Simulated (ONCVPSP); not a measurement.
# Indium: generating and testing an ONCV potential

Task: generate the file, and judge it by its errors in other configurations, its logarithmic derivatives, its ghosts and its cutoff.

The numbers are computed with ONCVPSP 4.0.1.1 (patched build) (LDA (Perdew-Wang 92), scalar-relativistic, spin-unpolarised reference atom).

### Step 1. The atom and the settings

The settings as typed:

| Property | Result |
| --- | --- |
| element | indium (In, Z = 49) |
| type | optimised norm-conserving Vanderbilt (ONCV) |
| frozen core | [Kr] |
| valence charge | 13 |
| reference configuration | 4d10 5s2 5p1 |
| partial waves | 5s: rc 2.25 bohr, ncon 3, nbas 6, qcut 3.2 1/bohr, 1 projector; 5p: rc 3.10 bohr, ncon 5, nbas 9, qcut 2.9 1/bohr, 2 projectors, debl 1.4 Ha; 4d: rc 1.05 bohr, ncon 4, nbas 8, qcut 8.6 1/bohr, 2 projectors, debl 1.3 Ha |
| local potential | polynomial inside 0.70 bohr (lpopt 5, dvloc0 -1 Ha) |
| core correction | not asked for |

An earlier all-electron run gives the scale for the radii.

All-electron outer shells of the reference configuration (LDA (PZ), scalar-relativistic, ld1.x):

| shell | level (eV) | outermost node (bohr) | outermost maximum (bohr) |
| --- | --- | --- | --- |
| 4s | -119.46 | 0.41 | 0.77 |
| 4p | -78.05 | 0.42 | 0.82 |
| 4d | -18.71 | 0.40 | 0.94 |
| 5s | -8.49 | 1.02 | 2.13 |
| 5p | -2.70 | 1.14 | 2.85 |

### Step 2. The generation run

Input file In.dat:

```
# ATOM AND REFERENCE CONFIGURATION
# atsym  z   nc   nv     iexc    psfile
  In 49.00    8    3  -001012      upf
#
#   n    l    f
    1    0    2.00
    2    0    2.00
    2    1    6.00
    3    0    2.00
    3    1    6.00
    3    2   10.00
    4    0    2.00
    4    1    6.00
    4    2   10.00
    5    0    2.00
    5    1    1.00
#
# PSEUDOPOTENTIAL AND OPTIMIZATION
# lmax
    2
#
#   l,   rc,      ep,       ncon, nbas, qcut
    0    2.25    0.00    3    6    3.20
    1    3.10    0.00    5    9    2.90
    2    1.05    0.00    4    8    8.60
#
# LOCAL POTENTIAL
# lloc, lpopt,  rc(5),   dvloc0
    4    5    0.70   -1.00
#
# VANDERBILT-KLEINMAN-BYLANDER PROJECTORs
# l, nproj, debl
    0    1    1.30
    1    2    1.40
    2    2    1.30
#
# MODEL CORE CHARGE
# icmod, fcfact, rcfact
    0    0.00    0.00
#
# LOG DERIVATIVE ANALYSIS
# epsh1, epsh2, depsh
   -2.00    5.00    0.02
#
# OUTPUT GRID
# rlmax, drl
    6.00    0.01
#
# TEST CONFIGURATIONS
# ncnf
    4
# nvcnf
#   n    l    f
    3
    4    2   10.00
    5    0    2.00
    5    1    0.00
#
    3
    4    2   10.00
    5    0    1.00
    5    1    0.00
#
    3
    4    2   10.00
    5    0    0.00
    5    1    0.00
#
    3
    4    2   10.00
    5    0    2.00
    5    1    0.50
#
```

Launch:

```console
$ oncvpsp.x < In.dat > In.out
```

Output in In.out (without the consistency checks and plot data):

```text
ONCVPSP  (Optimized Norm-Conservinng Vanderbilt PSeudopotential)
scalar-relativistic version 4.0.1.1, modified

#   n    l    f        energy (Ha)
    1    0    2.00    -1.0187332E+03
    2    0    2.00    -1.5256709E+02
    2    1    6.00    -1.3702277E+02
    3    0    2.00    -2.8931181E+01
    3    1    6.00    -2.3840476E+01
    3    2   10.00    -1.5912643E+01
    4    0    2.00    -4.3903327E+00
    4    1    6.00    -2.8683547E+00
    4    2   10.00    -6.8785574E-01
    5    0    2.00    -3.1170944E-01
    5    1    1.00    -9.9150108E-02

Reference configufation results
  iterations    23
  all-electron total energy (Ha)   -5.87644709D+03

Begin loop to  construct optimized pseudo wave functions
and semi-local pseudopoentials for all angular momenta

Calculating optimized projector #   1

 for l=   0

    Fraction of norm inside rc  0.405631
    Optimizing pswf for qcut=   3.20 a_B^-1,  ecut=   5.11 Ha
    Residual kinetic energy error=  6.68D-04 Ha

    Energy error per electron        Cutoff
         Ha          eV             Ha
         0.01000     0.27211        3.23
         0.00100     0.02721        5.02
         0.00010     0.00272       15.54
         0.00001     0.00027       27.36

   Wellstate for l =  1  n =  7
     eigenvalue =   1.3008
     asymptotic potential =   1.8008
     half-point radius =  5.5524

Calculating optimized projector #   1

 for l=   1

    Fraction of norm inside rc  0.414980
    Optimizing pswf for qcut=   2.89 a_B^-1,  ecut=   4.19 Ha
    Residual kinetic energy error=  2.34D-04 Ha

    Energy error per electron        Cutoff
         Ha          eV             Ha
         0.01000     0.27211        0.93
         0.00100     0.02721        2.24
         0.00010     0.00272        7.63
         0.00001     0.00027       24.48

Calculating optimized projector #   2

 for l=   1

    Fraction of norm inside rc  0.199408
    Optimizing pswf for qcut=   2.89 a_B^-1,  ecut=   4.19 Ha
    Residual kinetic energy error=  4.27D-03 Ha

    Energy error per electron        Cutoff
         Ha          eV             Ha
         0.01000     0.27211        3.52
         0.00100     0.02721        5.79
         0.00010     0.00272       24.65
         0.00001     0.00027       32.22

   Wellstate for l =  2  n =  5
     eigenvalue =   0.6121
     asymptotic potential =   1.1121
     half-point radius =  3.8371

Calculating optimized projector #   1

 for l=   2

    Fraction of norm inside rc  0.458838
    Optimizing pswf for qcut=   8.58 a_B^-1,  ecut=  36.84 Ha
    Residual kinetic energy error=  2.55D-03 Ha

    Energy error per electron        Cutoff
         Ha          eV             Ha
         0.01000     0.27211       31.50
         0.00100     0.02721       43.26
         0.00010     0.00272      181.70
         0.00001     0.00027      217.14

Calculating optimized projector #   2

 for l=   2

    Fraction of norm inside rc  0.064381
    Optimizing pswf for qcut=   8.58 a_B^-1,  ecut=  36.84 Ha
    Residual kinetic energy error=  6.35D-04 Ha

    Energy error per electron        Cutoff
         Ha          eV             Ha
         0.01000     0.27211       25.87
         0.00100     0.02721       35.17
         0.00010     0.00272       44.20
         0.00001     0.00027      103.51

Construct Vanderbilt / Kleinmman-Bylander projectors

B matrix Hermiticity error, ll=   1
   1   2   -4.7631E-05

  Orthonormal projector coefficients  7.7658E+00  4.8608E-01

B matrix Hermiticity error, ll=   2
   1   2    1.6360E-04

  Orthonormal projector coefficients  1.2706E+01  5.7633E+00

Pseudoatom total energy  -56.544354

Diagnostic tests using Vanderbilt-Kleinman-Bylander pseudopotentials
  1 or more projectors used as specified by nproj input data

   l    rcore       rmatch      e in        delta e   norm test  slope test

   0   2.2533065   2.3217217  -0.3117094   0.0000197   1.0000158   1.0003882

   1   3.1125134   3.2070160  -0.0991501  -0.0000002   1.0000116   1.0000168
   1   3.1125134   3.2070160   1.3008499   0.0000100   1.0001158   1.0001158

   2   1.0540876   1.0860920  -0.6878557   0.0000217   1.0001600   1.0002044
   2   1.0540876   1.0860920   0.6121443   0.0000434   1.0003921   1.0003921

 Testing for bound ghosts
   n   l    E NL Schr. Eq   E Basis Diag.   E Cutoff

       0                      -24.400232     14.93  WARNING - GHOST(-)
       0                       -2.321853     14.93  WARNING - GHOST(-)
   1   0       -0.311690       -0.309621     14.93

       1                       -9.409757     40.66  WARNING - GHOST(-)
   2   1       -0.099150       -0.097185     40.66

   3   2       -0.687834       -0.673188    309.36

 Testing for highly-localized positive-energy ghosts
       l    <radius>/rc     E Basis Diag.   E Cutoff

Test configuration 0

   n   l     f        eae           eps        diff
   1   0  2.0000-1018.73317002
   2   0  2.0000 -152.56709175
   2   1  6.0000 -137.02277039
   3   0  2.0000  -28.93118056
   3   1  6.0000  -23.84047632
   3   2 10.0000  -15.91264347
   4   0  2.0000   -4.39033271
   4   1  6.0000   -2.86835474
   4   2 10.0000   -0.68785574   -0.68783408    2.17D-05
   5   0  2.0000   -0.31170944   -0.31168972    1.97D-05
   5   1  1.0000   -0.09915011   -0.09915026   -1.52D-07

    Total energies and differences
      AE_ref= -5.87644709D+03  AE_tst= -5.87644709D+03  dif=  0.00D+00
      PS_ref= -5.65443540D+01  PS_tst= -5.65443540D+01  dif=  1.28D-13
      PSP excitation error= -1.28D-13

Test configuration 1

   n   l     f        eae           eps        diff
   1   0  2.0000-1019.01264855
   2   0  2.0000 -152.84497095
   2   1  6.0000 -137.30084937
   3   0  2.0000  -29.20893365
   3   1  6.0000  -24.11824509
   3   2 10.0000  -16.19032424
   4   0  2.0000   -4.66820987
   4   1  6.0000   -3.14633634
   4   2 10.0000   -0.96492445   -0.96426183    6.63D-04
   5   0  2.0000   -0.56235189   -0.56246264   -1.11D-04

    Total energies and differences
      AE_ref= -5.87644709D+03  AE_tst= -5.87624171D+03  dif=  2.05D-01
      PS_ref= -5.65443540D+01  PS_tst= -5.63388800D+01  dif=  2.05D-01
      PSP excitation error= -9.52D-05

Test configuration 2

   n   l     f        eae           eps        diff
   1   0  2.0000-1019.40825158
   2   0  2.0000 -153.23585526
   2   1  6.0000 -137.69202763
   3   0  2.0000  -29.60032139
   3   1  6.0000  -24.50962038
   3   2 10.0000  -16.58139384
   4   0  2.0000   -5.05944798
   4   1  6.0000   -3.53737936
   4   2 10.0000   -1.35093552   -1.34858895    2.35D-03
   5   0  1.0000   -0.88648238   -0.88660631   -1.24D-04

    Total energies and differences
      AE_ref= -5.87644709D+03  AE_tst= -5.87551938D+03  dif=  9.28D-01
      PS_ref= -5.65443540D+01  PS_tst= -5.56162992D+01  dif=  9.28D-01
      PSP excitation error= -3.45D-04

Test configuration 3

psatom: WARNING lschvkbb convergence error n,l,iter=   2   1   4
ea(ii),et,emin,emax -1.068495E-01 -1.175344E-01 -1.175344E-01 -1.175344E-01
run_config: WARNING for fully non-local PS atom, stg. 1
 WARNING no output for configuration 4

Test configuration 4

   n   l     f        eae           eps        diff
   1   0  2.0000-1018.86382215
   2   0  2.0000 -152.69716425
   2   1  6.0000 -137.15291803
   3   0  2.0000  -29.06121636
   3   1  6.0000  -23.97051836
   3   2 10.0000  -16.04265172
   4   0  2.0000   -4.52047011
   4   1  6.0000   -2.99854696
   4   2 10.0000   -0.81775613   -0.81746491    2.91D-04
   5   0  2.0000   -0.43071125   -0.43072628   -1.50D-05
   5   1  0.5000   -0.20351161   -0.20354567   -3.41D-05

    Total energies and differences
      AE_ref= -5.87644709D+03  AE_tst= -5.87637202D+03  dif=  7.51D-02
      PS_ref= -5.65443540D+01  PS_tst= -5.64692607D+01  dif=  7.51D-02
      PSP excitation error= -2.44D-05
```

Wall time 2.9 s (1 thread of AMD EPYC 9R45, shared host).

All-electron and pseudo partial waves u(r) = r·R(r), from the program's wave files:

```
r (bohr)    5s AE   5s PS    5p AE   5p PS
   0.155   0.0230  0.0109   0.0460  0.0040
   0.310   0.1744  0.0281   0.1130  0.0154
   0.465  -0.1329  0.0564  -0.0744  0.0336
   0.620  -0.3181  0.0984  -0.2054  0.0580
   0.775  -0.2829  0.1542  -0.2166  0.0889
   0.930  -0.1202  0.2221  -0.1466  0.1265
   1.085   0.0802  0.2991  -0.0401  0.1698
   1.240   0.2680  0.3812   0.0739  0.2169
   1.395   0.4222  0.4639   0.1805  0.2654
   1.550   0.5381  0.5419   0.2735  0.3138
   1.705   0.6182  0.6092   0.3510  0.3616
   1.860   0.6676  0.6598   0.4133  0.4082
   2.015   0.6924  0.6896   0.4620  0.4521
   2.170   0.6979  0.6977   0.4986  0.4903
   2.325   0.6888  0.6888   0.5248  0.5201
   2.480   0.6692  0.6692   0.5423  0.5405
   2.635   0.6420  0.6420   0.5524  0.5520
   2.790   0.6098  0.6098   0.5564  0.5564
   2.945   0.5745  0.5745   0.5554  0.5554
   3.100   0.5376  0.5376   0.5502  0.5502
   3.255   0.5002  0.5002   0.5417  0.5417
   3.410   0.4632  0.4632   0.5305  0.5305
   3.565   0.4271  0.4271   0.5172  0.5172
   3.720   0.3925  0.3925   0.5023  0.5023
   3.875   0.3595  0.3595   0.4862  0.4862
   4.030   0.3284  0.3284   0.4691  0.4691
```

### Step 3. Transferability, from the output's test configurations

1 test gave no usable energy difference (4d10 5s0 5p0).

Excitation and ionisation energies from 4d10 5s2 5p1, with the error of the potential.

```tsv
valence configuration	charge	ΔE all-electron (eV)	error AE − PS (meV)
4d10 5s2 5p0	+1	5.589	-2.6
4d10 5s1 5p0	+2	25.244	-9.4
4d10 5s2 5p0.5	+0.5	2.043	-0.7
```

### Step 4. Does it scatter like the atom?

Taken from the files of the generation run. The phase is arctan(r·R′/R) of the radial function R, unwrapped, with energies in Ha. A pole is an energy at which the radial function vanishes at the test radius. The pseudo phase is shifted by a multiple of π to meet the all-electron one at the reference energy. Levels narrower than the energy grid can be missing from the poles. The last column is the largest difference on the grid between −0.5 and +0.5 Ha.

| channel | radius (bohr) | reference (Ha) | poles AE | poles PS | window around the reference with phases within 0.05 rad (Ha) | largest difference near zero (rad) |
| --- | --- | --- | --- | --- | --- | --- |
| s | 2.28 | -0.31 | 1.12 | 1.08 | below 2.2 | 0.002 |
| p | 3.15 | -0.10 | 0.48, 3.23 | 0.48, 2.91, 4.16 | below 3.0 | 0.001 |
| d | 1.07 | -0.69 | 4.04 | 4.04 | the whole range | 0.000 |

Phases (rad) along the scan:

```
E (Ha)    s AE    s PS    d AE    d PS
 -1.98   1.197   1.210  -0.273  -0.273
 -1.62   1.105   1.110  -0.514  -0.514
 -1.26   0.930   0.932  -0.721  -0.721
 -0.90   0.508   0.509  -0.887  -0.887
 -0.54  -0.413  -0.413  -1.017  -1.017
 -0.18  -1.067  -1.067  -1.119  -1.119
  0.18  -1.325  -1.326  -1.200  -1.200
  0.54  -1.453  -1.455  -1.265  -1.265
  0.90  -1.533  -1.538  -1.319  -1.319
  1.26  -1.593  -1.602  -1.364  -1.364
  1.62  -1.647  -1.665  -1.402  -1.402
  1.98  -1.705  -1.739  -1.435  -1.435
  2.34  -1.779  -1.855  -1.465  -1.465
  2.70  -1.896  -2.117  -1.491  -1.491
  3.06  -2.141  -3.058  -1.515  -1.515
  3.42  -2.864  -4.119  -1.536  -1.537
  3.78  -3.913  -4.412  -1.557  -1.557
  4.14  -4.302  -4.528  -1.576  -1.576
  4.50  -4.454  -4.593  -1.594  -1.595
  4.86  -4.534  -4.636  -1.612  -1.613
```

### Step 5. Plane-wave cutoff and ghosts

From the same output: the cutoffs (Ha) at which the residual kinetic energy of the hardest occupied pseudo-wave falls to 1 and 0.1 mHa per electron are 43 Ha and 182 Ha.

The program's own ghost test: GHOST(-) flagged for s at -664.0 eV, s at -63.2 eV, p at -256.1 eV; no localised positive-energy state flagged.

Cutoff (Ha) at which the first wave of each channel reaches a given error (Ha per electron):

```
  error     s     p      d
1.0e-02   3.2   0.9   31.5
3.2e-03   4.0   1.4   36.0
1.0e-03   5.0   2.2   43.3
3.2e-04   8.0   3.9  102.7
1.0e-04  15.5   7.6  181.7
3.2e-05  19.0  20.6  203.0
1.0e-05  27.4  24.5  217.1
```

### Step 6. Summary of results

| quantity | value |
| --- | --- |
| cutoffs for 1 and 0.1 mHa per electron, occupied waves | 43 Ha and 182 Ha |
| bound ghosts | s at -663.96 eV, s at -63.18 eV, p at -256.05 eV |
| GHOST(+) flags | none at low energy |
| largest test error (AE − PS) | -9.4 meV, for 4d10 5s1 5p0 (1 test unsolved) |
| largest phase difference near zero energy, channels read | 0.002 rad |

In words: It has a bound ghost (s, p), a state that the atom doesn't have, and that rules the file out. By total energies transferability is good where solved: the largest error is 9.4 meV on 25.2 eV, for 4d10 5s1 5p0. Atomic tests can pass in spite of a ghost, since they solve only for the levels asked. Of the tests 1 gave no usable energy difference, which is a warning in itself. By its cutoff, 43 Ha for the looser tolerance, it is hard. The tighter tolerance needs 182 Ha, and converged work needs a cutoff nearer that. At the looser tolerance the 4d wave is the slowest; 5s needs 5 Ha. Near zero energy the phases of the channels with partial waves agree within 0.002 rad. These are tests on the free atom; a crystal test is still owed.
